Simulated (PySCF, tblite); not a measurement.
# C₅H₁₁NO: Lewis adducts, part 2 of 3

tblite 0.8.0 and PySCF 2.14.0. Atoms count from 0. The steps go on from the part before.

### Step 7. Infrared spectrum with GFN2-xTB

What the job is given:

```
{"job": {"kind": "ir", "xc": "GFN2-xTB", "basis": "xTB"}, "charge": -1, "multiplicity": 1}
C      2.600879     0.616537     0.921816
C      1.455410    -0.421298     0.659020
O      1.744357    -1.398660    -0.116031
N      0.304778     0.464100     0.142928
C     -0.705094    -0.298041    -0.540756
C     -1.766202    -0.914522     0.386904
C     -1.386113     0.559072    -1.614225
H      3.447670     0.105412     1.377772
H      2.910881     1.039734    -0.030141
H      2.266111     1.418314     1.582178
H     -0.092442     0.980342     0.925006
H     -0.130567    -1.109595    -1.015802
H     -2.465383    -1.535093    -0.174733
H     -2.329709    -0.130116     0.898492
H     -1.270631    -1.532044     1.131943
H     -1.959562     1.362531    -1.149229
H     -0.631020     1.004168    -2.255909
H     -2.061221    -0.044265    -2.221859
H      1.112200    -0.750642     1.732090
```

The log of the run:

```text
mode    cm-1     km/mol
  1      56.7      8.19
  2      74.7      2.79
  3     169.0     18.12
  4     182.4      1.30
  5     196.1      1.47
  6     232.2      3.22
  7     285.5      2.37
  8     354.5      1.35
  9     408.3      6.98
 10     448.7      2.02
 11     487.5      5.36
 12     566.5      7.03
 13     710.2    124.86
 14     853.9     86.86
 15     859.7     15.83
 16     889.8     11.96
 17     927.4      1.23
 18     955.2      2.80
 19     992.4      3.68
 20     998.2     69.21
 21    1031.1     88.74
 22    1113.0     72.60
 23    1142.2     11.13
 24    1175.4    196.19
 25    1245.2     13.86
 26    1282.7    134.42
 27    1304.4     47.08
 28    1314.9    162.90
 29    1337.3      3.54
 30    1367.9      6.30
 31    1375.5      1.20
 32    1388.1      2.38
 33    1407.9    313.11
 34    1496.8      4.12
 35    1497.9      0.24
 36    1503.8      3.99
 37    1504.7      1.66
 38    1508.1      3.54
 39    1514.6      0.86
 40    1979.0    659.55
 41    2852.3     23.16
 42    2952.5     95.41
 43    2957.6     84.51
 44    2976.1     38.88
 45    2978.3    121.36
 46    2987.0    159.11
 47    2997.1     87.57
 48    3024.5     62.27
 49    3037.6     34.11
 50    3044.4     42.38
 51    3304.3     78.99
ZPE 426.175  H(298)-E 452.714  G(298)-E 339.593 kJ/mol  S 379.41 J/(mol K)
```

The strongest bands and the atoms that carry them (share of the mass-weighted mode):

| cm⁻¹ | km/mol | atoms |
| --- | --- | --- |
| 710 | 124.9 | C1 35 %, N3 26 %, H7 12 % |
| 1175 | 196.2 | C4 25 %, H11 20 %, N3 19 % |
| 1283 | 134.4 | H18 28 %, H11 15 %, C1 13 %, H10 12 % |
| 1315 | 162.9 | H18 25 %, C1 23 %, O2 18 %, H11 14 % |
| 1408 | 313.1 | H18 34 %, C1 27 %, H10 14 %, H11 11 % |
| 1979 | 659.5 | H18 95 % |
| 2978 | 121.4 | H15 51 %, H12 41 % |
| 2987 | 159.1 | H17 53 %, H15 22 %, H12 18 % |

### Step 8. Relaxing the molecule at PBE0-D3(BJ)/ma-def2-SVP

This step treats C5H12NO−, `CC(C)N[C@H](C)[O-]`.

Settings changed since step 7:

```diff
@@ -1,2 +1,2 @@
-{"job": {"kind": "ir", "xc": "GFN2-xTB", "basis": "xTB"}, "charge": -1, "multiplicity": 1}
+{"job": {"xc": "PBE0", "basis": "ma-def2-SVP", "d3": "d3bj", "grid": 1, "kind": "geom"}, "charge": -1, "multiplicity": 1}
 C      2.600879     0.616537     0.921816
```

The log of the run:

```text
step   0  E = -327.13073147  max force = 0.022284
step   1  E = -327.13369021  max force = 0.006161
step   2  E = -327.13389231  max force = 0.002065
step   3  E = -327.13395320  max force = 0.001031
step   4  E = -327.13396887  max force = 0.000331
step   5  E = -327.13397340  max force = 0.000348
optimisation converged
```

It took 88 s on 1 thread of Arm Neoverse V1, shared host; peak memory 0.78 GiB.

Step by step:

```csv
step,energy from step 0 (eV),largest force component (eV/Å)
0,0.0000,1.1459
1,-0.0805,0.3168
2,-0.0860,0.1062
3,-0.0877,0.0530
4,-0.0881,0.0170
5,-0.0882,0.0179
```

Close pairs (by a distance rule), those that changed most:

| bond | before (Å) | after (Å) | change (Å) |
| --- | --- | --- | --- |
| C1–O2 | 1.280 | 1.307 | +0.026 |
| C0–C1 | 1.568 | 1.545 | -0.023 |
| C1–N3 | 1.541 | 1.521 | -0.020 |
| C1–H18 | 1.174 | 1.155 | -0.019 |
| C0–H9 | 1.091 | 1.108 | +0.017 |
| C0–H8 | 1.087 | 1.103 | +0.016 |
| C6–H15 | 1.091 | 1.106 | +0.015 |
| C6–H17 | 1.090 | 1.105 | +0.015 |

The next job starts from the end point, and lists it.

| at the end point | value |
| --- | --- |
| point group (found at 0.08 Å tolerance) | C1 |
| rotational constants (GHz, main isotopes) | 4.520, 1.519, 1.406 |

### Step 9. Single point (C₅H₁₂NO−): wB97X-D3(BJ)/ma-def2-SVP

Geometry: PBE0-D3(BJ)/ma-def2-SVP.

What the job is given:

```
{"job": {"kind": "sp", "xc": "wB97X", "basis": "ma-def2-SVP", "d3": "d3bj", "grid": 2}, "charge": -1, "multiplicity": 1}
C      2.563628     0.616582     1.022919
C      1.448946    -0.371322     0.614050
O      1.827392    -1.320793    -0.200317
N      0.338685     0.493893     0.037150
C     -0.699634    -0.272345    -0.611033
C     -1.621585    -1.023417     0.356661
C     -1.502059     0.605919    -1.563599
H      3.353634     0.063658     1.557040
H      2.995400     1.061653     0.110665
H      2.195346     1.427721     1.682514
H     -0.062516     1.066938     0.782752
H     -0.137667    -1.029912    -1.188634
H     -2.341753    -1.667778    -0.178987
H     -2.201326    -0.318037     0.981790
H     -1.023474    -1.661248     1.025113
H     -2.027128     1.410308    -1.015179
H     -0.828802     1.084820    -2.290921
H     -2.265570     0.026042    -2.112887
H      1.036805    -0.765774     1.617878
```

The log of the run:

```text
coarse grid: 15024 points
cycle   1  E = -327.4077928308  dE =  7.963e-01  |g| = 9.368e-01  |ddm| = 4.630e+00
cycle   2  E = -327.0998368811  dE =  3.080e-01  |g| = 1.546e+00  |ddm| = 4.171e+01
cycle   3  E = -327.6067310751  dE = -5.069e-01  |g| = 1.372e-01  |ddm| = 3.906e+01
cycle   4  E = -327.6105693917  dE = -3.838e-03  |g| = 6.779e-02  |ddm| = 7.175e-01
cycle   5  E = -327.6116766493  dE = -1.107e-03  |g| = 1.300e-02  |ddm| = 5.095e-01
cycle   6  E = -327.6117409734  dE = -6.432e-05  |g| = 5.177e-03  |ddm| = 2.455e-01
cycle   7  E = -327.6117547048  dE = -1.373e-05  |g| = 1.131e-03  |ddm| = 1.184e-01
cycle   8  E = -327.6117567498  dE = -2.045e-06  |g| = 4.467e-04  |ddm| = 5.934e-02
final grid: 142704 points
cycle   9  E = -327.6559392275  dE = -2.614e-05  |g| = 5.173e-03  |ddm| = 4.900e-02
cycle  10  E = -327.6559375785  dE =  1.649e-06  |g| = 6.241e-03  |ddm| = 2.805e-02
cycle  11  E = -327.6559447394  dE = -7.161e-06  |g| = 4.444e-04  |ddm| = 1.922e-02
cycle  12  E = -327.6559447937  dE = -5.428e-08  |g| = 1.963e-04  |ddm| = 1.768e-03
cycle  13  E = -327.6559448088  dE = -1.515e-08  |g| = 3.872e-05  |ddm| = 1.557e-03
cycle  14  E = -327.6559448100  dE = -1.238e-09  |g| = 2.226e-05  |ddm| = 6.075e-04
converged SCF energy = -327.6559448100
```

Run time: 13 s. Hardware: 1 thread of Arm Neoverse V1, shared host; peak memory 0.96 GiB.

### Step 10. Single point (C5H12NO−): wB97X-D3(BJ)/ma-def2-SVP in dichloromethane

Geometry: PBE0-D3(BJ)/ma-def2-SVP.

Settings changed since step 9:

```diff
@@ -1,2 +1,2 @@
-{"job": {"kind": "sp", "xc": "wB97X", "basis": "ma-def2-SVP", "d3": "d3bj", "grid": 2}, "charge": -1, "multiplicity": 1}
+{"job": {"kind": "sp", "xc": "wB97X", "basis": "ma-def2-SVP", "d3": "d3bj", "grid": 2, "solvent": "dichloromethane"}, "charge": -1, "multiplicity": 1}
 C      2.563628     0.616582     1.022919
```

The log of the run:

```text
final grid: 142704 points
cycle   1  E = -327.7479315970  dE = -4.931e-03  |g| = 4.852e-02  |ddm| = 1.634e+00
cycle   2  E = -327.7483345639  dE = -4.030e-04  |g| = 4.714e-02  |ddm| = 2.420e-01
cycle   3  E = -327.7487776236  dE = -4.431e-04  |g| = 7.905e-03  |ddm| = 1.144e-01
cycle   4  E = -327.7488140389  dE = -3.642e-05  |g| = 4.251e-03  |ddm| = 5.244e-02
cycle   5  E = -327.7488216610  dE = -7.622e-06  |g| = 9.982e-04  |ddm| = 2.202e-02
cycle   6  E = -327.7488221589  dE = -4.979e-07  |g| = 3.669e-04  |ddm| = 5.869e-03
cycle   7  E = -327.7488222359  dE = -7.707e-08  |g| = 1.416e-04  |ddm| = 3.090e-03
cycle   8  E = -327.7488222526  dE = -1.666e-08  |g| = 3.178e-05  |ddm| = 1.573e-03
cycle   9  E = -327.7488222539  dE = -1.301e-09  |g| = 1.381e-05  |ddm| = 3.745e-04
converged SCF energy = -327.7488222539
```

Run time: 14 s. Hardware: 1 thread of Arm Neoverse V1, shared host; peak memory 1.2 GiB.

### Step 11. Single point (C5H11NO): wB97X-D3(BJ)/ma-def2-SVP in dichloromethane

Geometry: PBE0-D3(BJ)/ma-def2-SVP.

What the job is given:

```
{"job": {"kind": "sp", "xc": "wB97X", "basis": "ma-def2-SVP", "d3": "d3bj", "grid": 2, "solvent": "dichloromethane"}, "charge": 0, "multiplicity": 1}
C      2.552213     0.590707     1.048958
C      1.524055    -0.265775     0.347341
O      1.731199    -1.441376     0.099382
N      0.364482     0.358043     0.008423
C     -0.742349    -0.339208    -0.622285
C     -1.623180    -1.035683     0.409805
C     -1.523519     0.626093    -1.499560
H      2.758921     0.152087     2.035701
H      3.488174     0.556325     0.473967
H      2.247606     1.638730     1.178315
H      0.226307     1.317649     0.297446
H     -0.280037    -1.114322    -1.254293
H     -2.423080    -1.609637    -0.082727
H     -2.094770    -0.302676     1.084610
H     -1.024867    -1.733044     1.013304
H     -1.976788     1.433173    -0.898728
H     -0.877143     1.084823    -2.262654
H     -2.342623     0.103076    -2.013973
```

The log of the run:

```text
final grid: 137336 points
cycle   1  E = -327.0905347407  dE = -1.577e-03  |g| = 3.831e-02  |ddm| = 4.263e-01
cycle   2  E = -327.0905581361  dE = -2.340e-05  |g| = 4.309e-02  |ddm| = 9.950e-02
cycle   3  E = -327.0909052600  dE = -3.471e-04  |g| = 5.104e-03  |ddm| = 5.143e-02
cycle   4  E = -327.0909199976  dE = -1.474e-05  |g| = 1.574e-03  |ddm| = 2.067e-02
cycle   5  E = -327.0909215908  dE = -1.593e-06  |g| = 5.852e-04  |ddm| = 6.382e-03
cycle   6  E = -327.0909217443  dE = -1.535e-07  |g| = 1.718e-04  |ddm| = 2.095e-03
cycle   7  E = -327.0909217653  dE = -2.105e-08  |g| = 9.006e-05  |ddm| = 1.186e-03
cycle   8  E = -327.0909217680  dE = -2.725e-09  |g| = 1.697e-05  |ddm| = 3.202e-04
converged SCF energy = -327.0909217680
```

Run time: 12 s. Hardware: 1 thread of Arm Neoverse V1, shared host; peak memory 1.1 GiB.

### Step 12. Relaxing the molecule with GFN2-xTB

This step treats C6H14NO−, `CC(C)NC(C)(C)[O-]`.

What the job is given:

```
{"job": {"kind": "relax", "xc": "GFN2-xTB", "basis": "xTB"}, "charge": -1, "multiplicity": 1}
C      2.568500     0.584600     1.043700
C      1.513300    -0.257100     0.324300
O      1.748600    -1.449000     0.102600
N      0.362000     0.372700    -0.012200
C     -0.745600    -0.343000    -0.610900
C     -1.634200    -1.037400     0.401000
C     -1.523100     0.631900    -1.510600
H      2.770400     0.161100     2.040700
H      3.497200     0.549500     0.472700
H      2.238200     1.636100     1.183600
H      0.219400     1.313700     0.290600
H     -0.288500    -1.121000    -1.254400
H     -2.434300    -1.607300    -0.066100
H     -2.087300    -0.304600     1.075700
H     -1.032300    -1.716100     1.013800
H     -1.983200     1.435100    -0.877700
H     -0.875900     1.091000    -2.259700
H     -2.346100     0.091700    -2.017500
C      1.985900     0.247700    -1.014400
H      3.081400     0.039100    -1.155700
H      1.414100    -0.253600    -1.829200
H      1.817600     1.343300    -1.104800
```

The log of the run:

```text
step      E/eV     max force
  0    -734.24913   10.235
  1    -736.43652    4.257
  2    -737.14954    2.905
  3    -737.67131    1.409
  4    -737.87158    1.725
  5    -738.11829    1.237
  6    -738.23143    0.903
  7    -738.29954    0.480
  8    -738.34101    0.608
  9    -738.37538    0.476
 10    -738.39737    0.414
 11    -738.42236    0.376
 12    -738.44868    0.455
 13    -738.47369    0.469
 14    -738.49228    0.326
 15    -738.50510    0.251
 16    -738.51476    0.218
 17    -738.52337    0.251
 18    -738.53019    0.201
 19    -738.53468    0.161
 20    -738.53764    0.113
 21    -738.53981    0.111
 22    -738.54173    0.087
 23    -738.54369    0.095
 24    -738.54559    0.103
 25    -738.54752    0.101
 26    -738.54962    0.090
 27    -738.55190    0.099
 28    -738.55418    0.110
 29    -738.55634    0.133
 30    -738.55866    0.128
 31    -738.56162    0.114
 32    -738.56540    0.126
 33    -738.56966    0.136
 34    -738.57341    0.144
 35    -738.57612    0.144
 36    -738.57844    0.132
 37    -738.58085    0.116
 38    -738.58311    0.148
 39    -738.58509    0.114
 40    -738.58668    0.096
 41    -738.58812    0.093
 42    -738.58970    0.127
 43    -738.59141    0.164
 44    -738.59301    0.122
 45    -738.59477    0.094
 46    -738.59673    0.111
 47    -738.59875    0.117
 48    -738.60083    0.113
 49    -738.60277    0.085
 50    -738.60420    0.085
 51    -738.60547    0.098
 52    -738.60691    0.122
 53    -738.60881    0.112
 54    -738.61088    0.089
 55    -738.61283    0.100
 56    -738.61458    0.137
 57    -738.61660    0.125
 58    -738.61867    0.100
 59    -738.62011    0.073
 60    -738.62080    0.064
 61    -738.62150    0.058
 62    -738.62225    0.066
 63    -738.62310    0.058
 64    -738.62385    0.065
 65    -738.62452    0.060
 66    -738.62523    0.083
 67    -738.62628    0.085
 68    -738.62719    0.065
 69    -738.62792    0.060
 70    -738.62858    0.065
 71    -738.62932    0.071
 72    -738.63025    0.082
 73    -738.63124    0.068
 74    -738.63207    0.059
 75    -738.63274    0.064
 76    -738.63343    0.066
 77    -738.63433    0.085
 78    -738.63573    0.079
 79    -738.63806    0.102
 80    -738.64053    0.122
 81    -738.64310    0.117
 82    -738.64554    0.108
 83    -738.64787    0.130
 84    -738.64984    0.103
 85    -738.65206    0.131
 86    -738.65498    0.163
 87    -738.65791    0.144
 88    -738.65937    0.137
 89    -738.66088    0.079
 90    -738.66201    0.050
 91    -738.66290    0.071
 92    -738.66377    0.083
 93    -738.66436    0.060
 94    -738.66476    0.036
 95    -738.66500    0.032
 96    -738.66520    0.049
 97    -738.66543    0.041
 98    -738.66568    0.046
 99    -738.66589    0.046
100    -738.66611    0.048
101    -738.66634    0.049
102    -738.66660    0.036
103    -738.66688    0.027
104    -738.66712    0.029
105    -738.66732    0.033
106    -738.66752    0.036
107    -738.66779    0.037
108    -738.66815    0.044
109    -738.66859    0.044
110    -738.66904    0.043
111    -738.66944    0.037
112    -738.66975    0.035
113    -738.66996    0.030
114    -738.67011    0.024
115    -738.67024    0.025
116    -738.67040    0.028
117    -738.67058    0.038
118    -738.67082    0.033
119    -738.67108    0.033
120    -738.67135    0.039
121    -738.67165    0.044
122    -738.67202    0.056
123    -738.67240    0.049
124    -738.67270    0.042
125    -738.67293    0.030
126    -738.67310    0.029
127    -738.67328    0.028
128    -738.67340    0.024
129    -738.67350    0.018
130    -738.67356    0.016
131    -738.67362    0.020
132    -738.67368    0.017
133    -738.67374    0.017
134    -738.67379    0.015
135    -738.67385    0.017
136    -738.67390    0.016
137    -738.67395    0.013
138    -738.67399    0.012
139    -738.67402    0.012
140    -738.67405    0.009
```

Relaxation path: (not every step is listed)

```
step  energy from step 0 (eV)  largest force (eV/Å)
   0                   0.0000               10.2352
   1                  -2.1874                4.2565
   2                  -2.9004                2.9050
   3                  -3.4222                1.4085
   4                  -3.6224                1.7245
   5                  -3.8692                1.2367
   6                  -3.9823                0.9026
   7                  -4.0504                0.4801
   8                  -4.0919                0.6084
  20                  -4.2885                0.1126
  32                  -4.3163                0.1257
  44                  -4.3439                0.1217
  56                  -4.3655                0.1367
  68                  -4.3781                0.0648
  80                  -4.3914                0.1221
  92                  -4.4146                0.0829
 104                  -4.4180                0.0286
 116                  -4.4213                0.0284
 128                  -4.4243                0.0242
 135                  -4.4247                0.0168
 136                  -4.4248                0.0159
 137                  -4.4248                0.0127
 138                  -4.4249                0.0124
 139                  -4.4249                0.0117
 140                  -4.4249                0.0094
```

Close pairs (by a distance rule), those that changed most:

| bond | before (Å) | after (Å) | change (Å) |
| --- | --- | --- | --- |
| C1–N3 | 1.355 | 1.553 | +0.199 |
| C1–C18 | 1.507 | 1.583 | +0.076 |
| C1–O2 | 1.235 | 1.289 | +0.054 |
| C0–C1 | 1.530 | 1.574 | +0.045 |
| C18–H19 | 1.124 | 1.089 | -0.035 |
| C6–H15 | 1.121 | 1.093 | -0.028 |
| C18–H20 | 1.115 | 1.089 | -0.025 |
| C0–H9 | 1.111 | 1.090 | -0.021 |

The end geometry stands in the next job.

(Part 2 of 3 ends here.)
